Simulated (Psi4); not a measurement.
# CHFGaN (SMILES N#[C][GaH][F]): CCSD(T)/cc-pVDZ

Aim: the vertical ionisation energy of CHFGaN at CCSD(T)/cc-pVDZ, from 2 runs. 

The calculation is run with Psi4 1.11.

2 further runs of the same task are left out: 2 set aside as unsound or not needed.

## 1. The system as given

CHFGaN has 5 atoms, charge 0, and is taken as a singlet. As SMILES, `N#[C][GaH][F]`. The coordinates come from a PBE0-D4/def2-TZVP relaxation.

Bond lengths: N1–C2 1.152 Å, C2–Ga3 1.931 Å, Ga3–F4 1.741 Å, Ga3–H5 1.539 Å. Angles: N1–C2–Ga3 177.5°, C2–Ga3–F4 112.3°, C2–Ga3–H5 127.5°, F4–Ga3–H5 120.2°.

## 2. A single-point energy at CCSD(T)/cc-pVDZ

input.dat

```
memory 2.2 GB

molecule molecule1 {
  0 1
  N      1.214000    -1.657200     1.266000
  C      0.641000    -0.864700     0.656300
  Ga    -0.259700     0.519000    -0.345500
  F     -1.724700    -0.053500    -1.092600
  H      0.179200     1.982700    -0.525600
  symmetry c1
}

set {
  basis           cc-pVDZ
  puream          true
  e_convergence   1e-09
  d_convergence   1e-08
  scf_type        pk
  num_frozen_docc 12
}

energy('ccsd(t)')
```

On the command line:

```
$ psi4 -n 1 input.dat output.dat
```

output.dat:

```text
[...]
  Running in c1 symmetry.
[...]
  Nuclear repulsion =  224.030503645129642
[...]
  Multiplicity = 1
[...]
  Nalpha       = 27
  Nbeta        = 27
[...]
    Number of basis functions: 74
[...]
   @RHF iter   1: -2115.08453244687280   -4.96375e+00   1.35994e-02 DIIS/ADIIS
[...]
   @RHF iter  13: -2115.60282254885351   -9.54969e-12   7.78741e-09 DIIS
[...]
    Orbital Energies [Eh]
    ---------------------
    Doubly Occupied:
       1A   -378.950787     2A    -48.295541     3A    -42.626455
       4A    -42.623241     5A    -42.622778     6A    -26.264480
       7A    -15.601379     8A    -11.271064     9A     -6.500587
      10A     -4.596500    11A     -4.591139    12A     -4.589546
      13A     -1.545697    14A     -1.300393    15A     -1.298386
      16A     -1.294583    17A     -1.293959    18A     -1.286852
      19A     -1.231220    20A     -0.733551    21A     -0.645104
      22A     -0.618556    23A     -0.614735    24A     -0.568153
      25A     -0.516901    26A     -0.487642    27A     -0.484753
[...]
  @RHF Final Energy: -2115.60282254885351
   => Energetics <=
    Nuclear Repulsion Energy =            224.0305036451296417
    One-Electron Energy =               -3394.3586861379617403
    Two-Electron Energy =                1054.7253599439786740
    Total Energy =                      -2115.6028225488535099
[...]
 Multipole Moments:
 ------------------------------------------------------------------------------------
     Multipole            Electronic (a.u.)      Nuclear  (a.u.)        Total (a.u.)
 ------------------------------------------------------------------------------------
 L = 1.  Multiply by 2.5417464519 to convert [e a0] to [Debye]
 Dipole X            :         -1.8551127            2.0203330            0.1652203
 Dipole Y            :          2.6014799           -1.3013557            1.3001243
 Dipole Z            :         -1.9853555            1.6835789           -0.3017766
 Magnitude           :                                                    1.3448755
[...]
      * MP2 total energy                      = -2116.146048092356068
[...]
      * CCSD total energy                     = -2116.160104544856949
[...]
      * CCSD(T) total energy                  = -2116.178602761625825
[...]
```

It took 33 s on 1 thread of AMD EPYC 7R43 (Zen 3), shared host; peak memory 0.44 GiB.

## 3. The doublet cation

input.inp

```
memory 2.2 GB

molecule {
  1 2
  N      1.214000    -1.657200     1.266000
  C      0.641000    -0.864700     0.656300
  Ga    -0.259700     0.519000    -0.345500
  F     -1.724700    -0.053500    -1.092600
  H      0.179200     1.982700    -0.525600
  units angstrom
  symmetry c1
  no_reorient
  no_com
}

set reference uhf
set puream true
set e_convergence 1e-09
set d_convergence 1e-08
set scf_type pk
set num_frozen_docc 12
set maxiter 100

energy_value = energy('ccsd(t)/cc-pVDZ')
```

On the command line:

```
$ psi4 -i input.inp -o input.out -n 1
```

input.out:

```text
[...]
  Running in c1 symmetry.
[...]
  Nuclear repulsion =  224.030503645129642
[...]
  Multiplicity = 2
[...]
  Nalpha       = 27
  Nbeta        = 26
[...]
    Number of basis functions: 74
[...]
   @UHF iter   1: -2114.59678394839557   -4.47600e+00   1.38407e-02 DIIS/ADIIS
[...]
   @UHF iter  25: -2115.16735993489283   -1.36424e-12   5.26244e-09 DIIS
[...]
   @S^2 Observed:                1.076409592E+00
[...]
    Orbital Energies [Eh]
    ---------------------
    Alpha Occupied:
       1A   -379.151926     2A    -48.496379     3A    -42.827051
       4A    -42.824506     5A    -42.823379     6A    -26.433514
       7A    -16.043080     8A    -11.632302     9A     -6.701296
      10A     -4.795948    11A     -4.793185    12A     -4.789098
      13A     -1.711537    14A     -1.651863    15A     -1.503432
      16A     -1.498219    17A     -1.493897    18A     -1.493381
      19A     -1.484335    20A     -1.139368    21A     -0.958956
      22A     -0.915198    23A     -0.914085    24A     -0.813069
      25A     -0.779712    26A     -0.776465    27A     -0.697671
    Alpha Virtual:
[...]
  @UHF Final Energy: -2115.16735993489283
   => Energetics <=
    Nuclear Repulsion Energy =            224.0305036451296417
    One-Electron Energy =               -3381.5677188497775205
    Two-Electron Energy =                1042.3698552697551349
    Total Energy =                      -2115.1673599348928292
  UHF NO Occupations:
  HONO-2 :   25  A 1.9207617
  HONO-1 :   26  A 1.9126075
[...]
 Multipole Moments:
 ------------------------------------------------------------------------------------
     Multipole            Electronic (a.u.)      Nuclear  (a.u.)        Total (a.u.)
 ------------------------------------------------------------------------------------
 L = 1.  Multiply by 2.5417464519 to convert [e a0] to [Debye]
 Dipole X            :         22.7335659          -20.8810957            1.8524702
 Dipole Y            :         -2.4240264            1.5148045           -0.9092220
 Dipole Z            :         17.0463434          -15.6274681            1.4188753
 Magnitude           :                                                    2.5043038
[...]
      * MP2 total energy                      = -2115.646954326728519
[...]
      * CCSD total energy                     = -2115.696577139778128
[...]
      * CCSD(T) total energy                     = -2115.716757693851832
[...]
```

Wall time 1.9 min (1 thread of AMD EPYC 7R43 (Zen 3), shared host); peak memory 0.44 GiB.

## 4. Summary of results

Level: CCSD(T)/cc-pVDZ, 12 core orbitals frozen.

```
                                                                  quantity           value
                                              singlet CHFGaN: total energy  -2116.17860 Eh
                       singlet CHFGaN: HOMO energy (Hartree–Fock orbitals)       -13.19 eV
                       singlet CHFGaN: LUMO energy (Hartree–Fock orbitals)         0.44 eV
                     singlet CHFGaN: HOMO–LUMO gap (Hartree–Fock orbitals)        13.63 eV
              singlet CHFGaN: correlation energy (12 core orbitals frozen)      -575.8 mEh
                                            singlet CHFGaN: (T) correction      -18.50 mEh
                                             singlet CHFGaN: T1 diagnostic           0.013
                                              doublet cation: total energy  -2115.71676 Eh
doublet cation: HOMO energy (Hartree–Fock orbitals) (highest over α and β)       -18.93 eV
 doublet cation: LUMO energy (Hartree–Fock orbitals) (lowest over α and β)        -8.95 eV
              doublet cation: correlation energy (12 core orbitals frozen)      -549.4 mEh
                                            doublet cation: (T) correction      -20.18 mEh
                         doublet cation: ⟨S²⟩ of the reference determinant           1.076
                                             doublet cation: T1 diagnostic           0.082
                        vertical ionisation energy (to the doublet cation)       12.567 eV
```

**Reading.** The vertical ionisation energy comes to 12.57 eV (1213 kJ/mol). The triples (singlet CHFGaN) make up 3.2 % of the correlation energy. ⟨S²⟩ (doublet cation) is 1.08 where a pure doublet has 0.75: the reference is spin-contaminated. The T1 diagnostic (doublet cation) of 0.082 is above the customary mark for such species, so a single reference may not serve. The triples (doublet cation) make up 3.7 % of the correlation energy.
